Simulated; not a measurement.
# BClH2: interaction energy of a dimer with the counterpoise correction in Python

A script is to give the interaction energy of a dimer with the counterpoise correction; the system is BClH2. SMILES: BCl.

Computed with the Python package of the program. Level of theory: MP2/def2-SVPD.

## Step 1: The structure

Bond lengths: B1–Cl2 1.783 Å, B1–H3 1.223 Å, B1–H4 1.231 Å. Angles: Cl2–B1–H3 124.3°, Cl2–B1–H4 118.1°, H3–B1–H4 117.5°.

The script holds or builds the structure itself.

## Step 2: The script

bclh2_dimer.py reads:

```python
"""Binding of a BClH2 dimer at a trial geometry."""

import dft

config = {
    "basis_set": "def2-SVPD",
    "level": "mp2",
}

FIRST = [
    ("B", (-0.1179, 0.0073, -0.0544)),
    ("Cl", (1.4278, -0.3766, 0.7465)),
    ("H", (-1.1853, -0.5247, 0.2163)),
    ("H", (-0.1247, 0.8941, -0.9083)),
]
SECOND = [
    ("B", (-0.7183, 1.0166, -3.2415)),
    ("Cl", (-1.7692, -0.233, -2.5258)),
    ("H", (-0.3773, 2.0416, -2.6682)),
    ("H", (-0.2705, 0.821, -4.3714)),
]

def energy(atoms, ghosts=()):
    molecule = dft.Crystal.molecule()
    for symbol, xyz in atoms:
        molecule = molecule.atom(symbol, xyz)
    calc = (
        molecule.calculation()
        .basis(gaussian=config["basis_set"])
        .correlation(config["level"], electrons="valence")
    )
    deck = calc.input()
    if ghosts:
        deck = deck.set(dft.key.basis.gaussian.ghost_atoms, [{"symbol": s, "position_ang": list(xyz)} for s, xyz in ghosts])
    return dft.Session.from_dict(deck).plan().execute().report["free_energy_ev"]

# ghost atoms carry the functions of the partner
both = energy(FIRST + SECOND)
alone = energy(FIRST) + energy(SECOND)
ghosted = energy(FIRST, SECOND) + energy(SECOND, FIRST)
print(f"dimer {both:.6f} eV")
print(f"interaction, uncorrected   {23.060548 * (both - alone):8.3f} kcal/mol")
print(f"interaction, counterpoise  {23.060548 * (both - ghosted):8.3f} kcal/mol")
print(f"basis-set superposition    {23.060548 * (alone - ghosted):8.3f} kcal/mol")
```

## Step 3: The input behind the calls

The package turns the script's settings into the engine's input (first run):

```yaml
crystal:
  periodic: [false, false, false]
  atoms:
    - { symbol: B, position_ang: [-0.1179, 0.0073, -0.0544] }
    - { symbol: Cl, position_ang: [1.4278, -0.3766, 0.7465] }
    - { symbol: H, position_ang: [-1.1853, -0.5247, 0.2163] }
    - { symbol: H, position_ang: [-0.1247, 0.8941, -0.9083] }
    - { symbol: B, position_ang: [-0.7183, 1.0166, -3.2415] }
    - { symbol: Cl, position_ang: [-1.7692, -0.233, -2.5258] }
    - { symbol: H, position_ang: [-0.3773, 2.0416, -2.6682] }
    - { symbol: H, position_ang: [-0.2705, 0.821, -4.3714] }
basis:
  gaussian:
    orbitals: def2-SVPD
correlation:
  method: mp2
  electrons: valence
```

## Step 4: Launch

On the command line:

```bash
$ python bclh2_dimer.py
```

The program printed:

```text
dimer -26419.027500 eV
interaction, uncorrected      3.895 kcal/mol
interaction, counterpoise     6.204 kcal/mol
basis-set superposition       2.309 kcal/mol
```

Run time: 7 s. Hardware: 1 thread of Arm Neoverse V1, shared host; peak memory 0.3 GiB.

## Step 5: Inputs of later runs

The engine's inputs for some of the other runs:

Run 2, against run 1:

```diff
@@ -8,4 +7,0 @@
-    - { symbol: B, position_ang: [-0.7183, 1.0166, -3.2415] }
-    - { symbol: Cl, position_ang: [-1.7692, -0.233, -2.5258] }
-    - { symbol: H, position_ang: [-0.3773, 2.0416, -2.6682] }
-    - { symbol: H, position_ang: [-0.2705, 0.821, -4.3714] }
```

Run 4, against run 1:

```diff
@@ -8,4 +7,0 @@
-    - { symbol: B, position_ang: [-0.7183, 1.0166, -3.2415] }
-    - { symbol: Cl, position_ang: [-1.7692, -0.233, -2.5258] }
-    - { symbol: H, position_ang: [-0.3773, 2.0416, -2.6682] }
-    - { symbol: H, position_ang: [-0.2705, 0.821, -4.3714] }
@@ -14,0 +11,5 @@
+    ghost_atoms:
+      - { symbol: B, position_ang: [-0.7183, 1.0166, -3.2415] }
+      - { symbol: Cl, position_ang: [-1.7692, -0.233, -2.5258] }
+      - { symbol: H, position_ang: [-0.3773, 2.0416, -2.6682] }
+      - { symbol: H, position_ang: [-0.2705, 0.821, -4.3714] }
```

Run 5, against run 1:

```diff
@@ -4,4 +3,0 @@
-    - { symbol: B, position_ang: [-0.1179, 0.0073, -0.0544] }
-    - { symbol: Cl, position_ang: [1.4278, -0.3766, 0.7465] }
-    - { symbol: H, position_ang: [-1.1853, -0.5247, 0.2163] }
-    - { symbol: H, position_ang: [-0.1247, 0.8941, -0.9083] }
@@ -14,0 +11,5 @@
+    ghost_atoms:
+      - { symbol: B, position_ang: [-0.1179, 0.0073, -0.0544] }
+      - { symbol: Cl, position_ang: [1.4278, -0.3766, 0.7465] }
+      - { symbol: H, position_ang: [-1.1853, -0.5247, 0.2163] }
+      - { symbol: H, position_ang: [-0.1247, 0.8941, -0.9083] }
```

## Step 6: Run by run

The 5 runs, in the order started:

```csv
run,system,ghost atoms,energy (eV),iterations in all,CPU time (s)
1,B2Cl2H4,not set,-26419.0275,13,2.6
2,BClH2,not set,-13209.5982,10,0.35
3,BClH2,not set,-13209.5982,10,0.34
4,BClH2,a list of 4,-13209.6418,10,1.6
5,BClH2,a list of 4,-13209.6547,10,1.6
```

Totals carry meaning only in balanced differences at one level of theory.

## Step 7: What came out

```
                        quantity           value
 interaction energy, uncorrected  3.895 kcal/mol
interaction energy, counterpoise  6.204 kcal/mol
                   runs compared               5
```

**Reading.** The pair is unbound at this geometry and level. Uncorrected it is 3.895 kcal/mol, with the counterpoise correction 6.204 kcal/mol; the difference, 2.31 kcal/mol, is the superposition error. The pose is repulsive. The dimer is a generated trial pose of unrelaxed monomers, not a minimum, so the figure is no binding energy, and the basis set is small.
